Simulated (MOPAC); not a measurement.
# C3H8OSi (SMILES C1C[SiH2]CO1): AM1

What is the adiabatic ionisation energy of C3H8OSi at AM1? 

The calculation is run with MOPAC 23.2.5.

1 further run of the same task is left out (set aside as unsound or not needed).

## (1) The system as given

The species is C3H8OSi (13 atoms), meant as a singlet with charge 0. As SMILES, `C1C[SiH2]CO1`. All atoms were displaced at random from a relaxed shape. The run starts from this shape.

Bond lengths: C1–C2 1.535 Å, C2–Si3 1.871 Å, Si3–C4 1.907 Å, C1–O5 1.416 Å, C4–O5 1.436 Å, C1–H6 1.098 Å, C1–H7 1.086 Å, C2–H8 1.098 Å, C2–H9 1.079 Å, Si3–H10 1.511 Å, Si3–H11 1.501 Å, C4–H12 1.095 Å, C4–H13 1.106 Å. Some angles: C1–C2–Si3 101.3°, C2–C1–O5 111.2°, C2–Si3–C4 93.4°, Si3–C4–O5 103.0°, C1–O5–C4 109.9°, C1–C2–H8 109.3°, C1–C2–H9 112.7°, Si3–C2–H8 110.0°, Si3–C2–H9 115.2°, C2–C1–H6 110.0°.

## (2) A geometry optimisation at AM1

The input, c3h8osi.mop:

```
DISP BONDS CYCLES=300 EF CHARGE=0 GNORM=0.02 MULLIK SINGLET AM1 AUX(PRECISION=6) THREADS=1
C3H8OSi charge 0

C     -1.056256 1     0.823477 1    -0.135262 1
C     -0.669090 1    -0.032150 1     1.078922 1
Si     0.942891 1    -0.784475 1     0.499361 1
C      0.741939 1    -0.128953 1    -1.280528 1
O     -0.652901 1     0.207194 1    -1.345106 1
H     -0.580792 1     1.811257 1    -0.066020 1
H     -2.125762 1     0.973491 1    -0.246558 1
H     -1.420436 1    -0.819134 1     1.223311 1
H     -0.606255 1     0.543257 1     1.990002 1
H      2.153905 1    -0.222558 1     1.206520 1
H      1.014120 1    -2.278179 1     0.627164 1
H      0.941452 1    -0.875497 1    -2.056354 1
H      1.367175 1     0.763190 1    -1.473819 1
```

Run with:

```sh
$ mopac c3h8osi.mop
```

c3h8osi.out:

```text
MOPAC v23.2.5
AM1 CALCULATION RESULTS
[...]
 *  GNORM      - EXIT WHEN GRADIENT NORM DROPS BELOW 0.020
[...]
           Empirical Formula: C3 H8 O Si  =    13 atoms
      MOLECULAR POINT GROUP   :   C1
[...]
 CYCLE:     1 TIME:   0.008 TIME LEFT:  2.00D  GRAD.:    85.369 HEAT: -48.25439
[...]
 CYCLE:    52 TIME:   0.008 TIME LEFT:  2.00D  GRAD.:     0.018 HEAT: -52.75250
[...]
     SCF FIELD WAS ACHIEVED
[...]
                              SUM =        -52.75250 KCAL/MOL = FINAL HEAT OF FORMATION
          TOTAL ENERGY            =       -898.59691 EV
          ELECTRONIC ENERGY       =      -3251.33181 EV
          CORE-CORE REPULSION     =       2352.73490 EV
          COSMO AREA              =        125.94 SQUARE ANGSTROMS
          COSMO VOLUME            =        119.46 CUBIC ANGSTROMS
          GRADIENT NORM           =          0.01813          =       0.00503 PER ATOM
          IONIZATION POTENTIAL    =         10.263911 EV
          HOMO LUMO ENERGIES (EV) =        -10.264  1.011
          NO. OF FILLED LEVELS    =         15
          MOLECULAR WEIGHT        =         88.1811         POINT GROUP:  C1
[...]
                             CARTESIAN COORDINATES
   1    C       -1.087043022     0.805303521    -0.118908936
   2    C       -0.639586148    -0.040411960     1.060044026
   3   Si        0.934817275    -0.775468506     0.490402881
   4    C        0.755334367    -0.175649099    -1.248594534
   5    O       -0.581143485     0.312339753    -1.361475040
   6    H       -0.751383192     1.871197516     0.003605121
   7    H       -2.201718134     0.787934688    -0.254087448
   8    H       -1.409595276    -0.816206377     1.286532026
   9    H       -0.550765093     0.598368556     1.969273046
  10    H        2.107427083    -0.224416651     1.162018368
  11    H        0.971910261    -2.230341619     0.594703280
  12    H        0.837033758    -0.961351957    -2.038836843
  13    H        1.455407016     0.656631962    -1.507976602
[...]
              NET ATOMIC CHARGES AND DIPOLE CONTRIBUTIONS
  ATOM NO.   TYPE          CHARGE      No. of ELECS.   s-Pop       p-Pop
    1          C          -0.022280        4.0223     1.23235     2.78993
    2          C          -0.504376        4.5044     1.26603     3.23835
    3         Si           0.927779        3.0722     0.83005     2.24217
    4          C          -0.331315        4.3313     1.27910     3.05221
    5          O          -0.257933        6.2579     1.88224     4.37569
    6          H           0.069423        0.9306     0.93058
    7          H           0.105584        0.8944     0.89442
    8          H           0.105358        0.8946     0.89464
    9          H           0.105561        0.8944     0.89444
   10          H          -0.194408        1.1944     1.19441
   11          H          -0.188845        1.1888     1.18885
   12          H           0.107564        0.8924     0.89244
[...]
 DIPOLE           X         Y         Z       TOTAL
 POINT-CHG.     1.117    -0.656     1.584     2.046
 HYBRID        -0.466     0.463    -0.036     0.658
 SUM            0.651    -0.193     1.547     1.690
[...]
 * JOB ENDED NORMALLY *
[...]
```

It took 0.26 s on 1 thread of AMD EPYC 7R43 (Zen 3), shared host.

Steps, from the record of the run:

| step | energy from the first frame kept (eV) | largest force (eV/Å) |
| --- | --- | --- |
| 0 | 0.0000 | 1.7635 |
| 3 | -0.1392 | 0.9139 |
| 6 | -0.1614 | 0.3527 |
| 9 | -0.1725 | 0.1932 |
| 12 | -0.1840 | 0.1782 |
| 15 | -0.1907 | 0.0904 |
| 18 | -0.1936 | 0.0490 |
| 21 | -0.1945 | 0.0251 |
| 24 | -0.1947 | 0.0074 |
| 27 | -0.1947 | 0.0070 |
| 30 | -0.1948 | 0.0076 |
| 33 | -0.1949 | 0.0145 |
| 36 | -0.1950 | 0.0082 |
| 39 | -0.1946 | 0.0230 |
| 42 | -0.1950 | 0.0041 |
| 45 | -0.1951 | 0.0032 |
| 48 | -0.1951 | 0.0008 |
| 51 | -0.1951 | 0.0004 |

After the run. Bond lengths: C1–C2 1.518 Å, C2–Si3 1.829 Å, Si3–C4 1.848 Å, C1–O5 1.429 Å, C4–O5 1.427 Å, C1–H6 1.124 Å, C1–H7 1.123 Å, C2–H8 1.116 Å, C2–H9 1.115 Å, Si3–H10 1.459 Å, Si3–H11 1.459 Å, C4–H12 1.117 Å, C4–H13 1.118 Å. Some angles: C1–C2–Si3 103.6°, C2–C1–O5 112.2°, C2–Si3–C4 94.5°, Si3–C4–O5 106.0°, C1–O5–C4 112.4°, C1–C2–H8 110.0°, C1–C2–H9 109.7°, Si3–C2–H8 112.2°, Si3–C2–H9 114.6°, C2–C1–H6 110.8°.

## (3) The doublet cation: a structure relaxation at AM1

The input, mol.mop:

```
AM1 DISP DOUBLET GNORM=0.05 CHARGE=1 CYCLES=300 THREADS=1 AUX(PRECISION=6)
optimise of C3H8OSi

C -1.087043 1 0.805304 1 -0.118909 1
C -0.639586 1 -0.040412 1 1.060044 1
Si 0.934817 1 -0.775469 1 0.490403 1
C 0.755334 1 -0.175649 1 -1.248595 1
O -0.581143 1 0.312340 1 -1.361475 1
H -0.751383 1 1.871198 1 0.003605 1
H -2.201718 1 0.787935 1 -0.254087 1
H -1.409595 1 -0.816206 1 1.286532 1
H -0.550765 1 0.598369 1 1.969273 1
H 2.107427 1 -0.224417 1 1.162018 1
H 0.971910 1 -2.230342 1 0.594703 1
H 0.837034 1 -0.961352 1 -2.038837 1
H 1.455407 1 0.656632 1 -1.507977 1
```

Run with:

```sh
$ mopac mol.mop
```

mol.out (excerpt; [...] marks lines left out):

```text
MOPAC v23.2.5
AM1 CALCULATION RESULTS
[...]
 *  GNORM      - EXIT WHEN GRADIENT NORM DROPS BELOW 0.050
[...]
           Empirical Formula: C3 H8 O Si  =    13 atoms
      MOLECULAR POINT GROUP   :   C1
[...]
 CYCLE:     1 TIME:   0.016 TIME LEFT:  2.00D  GRAD.:    69.991 HEAT:  166.5414
[...]
 CYCLE:   246 TIME:   0.000 TIME LEFT:  2.00D  GRAD.:     0.156 HEAT:  161.4308
[...]
     SCF FIELD WAS ACHIEVED
[...]
                              SUM =        161.43084 KCAL/MOL = FINAL HEAT OF FORMATION
          TOTAL ENERGY            =       -889.30904 EV
          ELECTRONIC ENERGY       =      -3238.61377 EV
          CORE-CORE REPULSION     =       2349.30473 EV
          COSMO AREA              =        126.82 SQUARE ANGSTROMS
          COSMO VOLUME            =        119.73 CUBIC ANGSTROMS
          GRADIENT NORM           =          0.15560          =       0.04316 PER ATOM
          IONIZATION POTENTIAL    =         15.973488 EV
          ALPHA SOMO LUMO (EV)    =        -16.117 -4.357
          BETA  SOMO LUMO (EV)    =        -15.973 -8.332
          NO. OF ALPHA ELECTRONS  =         15
          NO. OF BETA  ELECTRONS  =         14
          MOLECULAR WEIGHT        =         88.1811         POINT GROUP:  Cs
[...]
                             CARTESIAN COORDINATES
[...]
              NET ATOMIC CHARGES AND DIPOLE CONTRIBUTIONS
  ATOM NO.   TYPE          CHARGE      No. of ELECS.   s-Pop       p-Pop
    1          C          -0.080815        4.0808     1.26533     2.81548
    2          C          -0.553025        4.5530     1.26833     3.28469
    3         Si           1.014530        2.9855     0.83046     2.15501
    4          C          -0.441812        4.4418     1.32535     3.11646
    5          O           0.109895        5.8901     1.87052     4.01958
    6          H           0.221345        0.7787     0.77866
    7          H           0.221650        0.7784     0.77835
    8          H           0.165136        0.8349     0.83486
    9          H           0.162797        0.8372     0.83720
   10          H          -0.130740        1.1307     1.13074
   11          H          -0.132543        1.1325     1.13254
   12          H           0.218356        0.7816     0.78164
[...]
                    (S**2)  =    0.755798
[...]
 * JOB ENDED NORMALLY *
[...]
```

Run time: 1.8 s. Hardware: 1 thread of AMD EPYC 7R43 (Zen 3), shared host.

The path in brief:

| step | energy from the first frame kept (eV) | largest force (eV/Å) |
| --- | --- | --- |
| 0 | 0.0000 | 1.6993 |
| 10 | -0.1453 | 0.1342 |
| 20 | -0.1685 | 0.1281 |
| 30 | -0.2030 | 0.0727 |
| 40 | -0.2104 | 0.0201 |
| 50 | -0.2151 | 0.0346 |
| 60 | -0.2188 | 0.0354 |
| 70 | -0.2201 | 0.0203 |
| 80 | -0.2202 | 0.0129 |
| 90 | -0.2203 | 0.0042 |
| 100 | -0.2205 | 0.0041 |
| 110 | -0.2205 | 0.0116 |
| 120 | -0.2205 | 0.0039 |
| 130 | -0.2205 | 0.0039 |
| 140 | -0.2205 | 0.0039 |
| 150 | -0.2205 | 0.0040 |
| 160 | -0.2205 | 0.0042 |
| 170 | -0.2205 | 0.0042 |
| 180 | -0.2214 | 0.0125 |
| 190 | -0.2215 | 0.0175 |
| 200 | -0.2216 | 0.0099 |
| 210 | -0.2216 | 0.0027 |
| 220 | -0.2216 | 0.0028 |
| 230 | -0.2216 | 0.0030 |
| 240 | -0.2216 | 0.0027 |
| 245 | -0.2216 | 0.0028 |

After the run. Bond lengths: C1–C2 1.499 Å, C2–Si3 1.832 Å, Si3–C4 1.869 Å, C1–O5 1.412 Å, C4–O5 1.398 Å, C1–H6 1.144 Å, C1–H7 1.144 Å, C2–H8 1.122 Å, C2–H9 1.122 Å, Si3–H10 1.456 Å, Si3–H11 1.456 Å, C4–H12 1.135 Å, C4–H13 1.139 Å. Some angles: C1–C2–Si3 107.5°, C2–C1–O5 114.4°, C2–Si3–C4 92.1°, Si3–C4–O5 108.9°, C1–O5–C4 116.9°, C1–C2–H8 109.7°, C1–C2–H9 109.8°, Si3–C2–H8 112.4°, Si3–C2–H9 112.0°, C2–C1–H6 114.6°.

## (4) Outcome

Level: AM1.

```
                                                               quantity           value
                                    run 1, AM1: total energy at the end    -33.02283 Eh
                                              run 1, AM1: dipole moment          1.69 D
                                                run 1, AM1: HOMO energy       -10.26 eV
                                                run 1, AM1: LUMO energy         1.01 eV
                                              run 1, AM1: HOMO–LUMO gap        11.27 eV
                                          run 1, AM1: heat of formation  -52.8 kcal/mol
                                doublet cation: total energy at the end    -32.68150 Eh
                             doublet cation: HOMO energy (over α and β)       -15.97 eV
                             doublet cation: LUMO energy (over α and β)        -8.33 eV
                                      doublet cation: heat of formation  161.4 kcal/mol
                                                   doublet cation: ⟨S²⟩           0.756
adiabatic ionisation energy (to the doublet cation, no zero-point term)        9.288 eV
```

**Reading.** The adiabatic ionisation energy (to the doublet cation, no zero-point term) is 9.29 eV (214 kcal/mol). The optimisation (run 1, AM1) took 51 steps and changed the energy by -0.195 eV. Mulliken charges (run 1, AM1) run from -0.72 on C2 to +1.28 on Si3. The optimisation (doublet cation) took 245 steps and changed the energy by -0.222 eV.
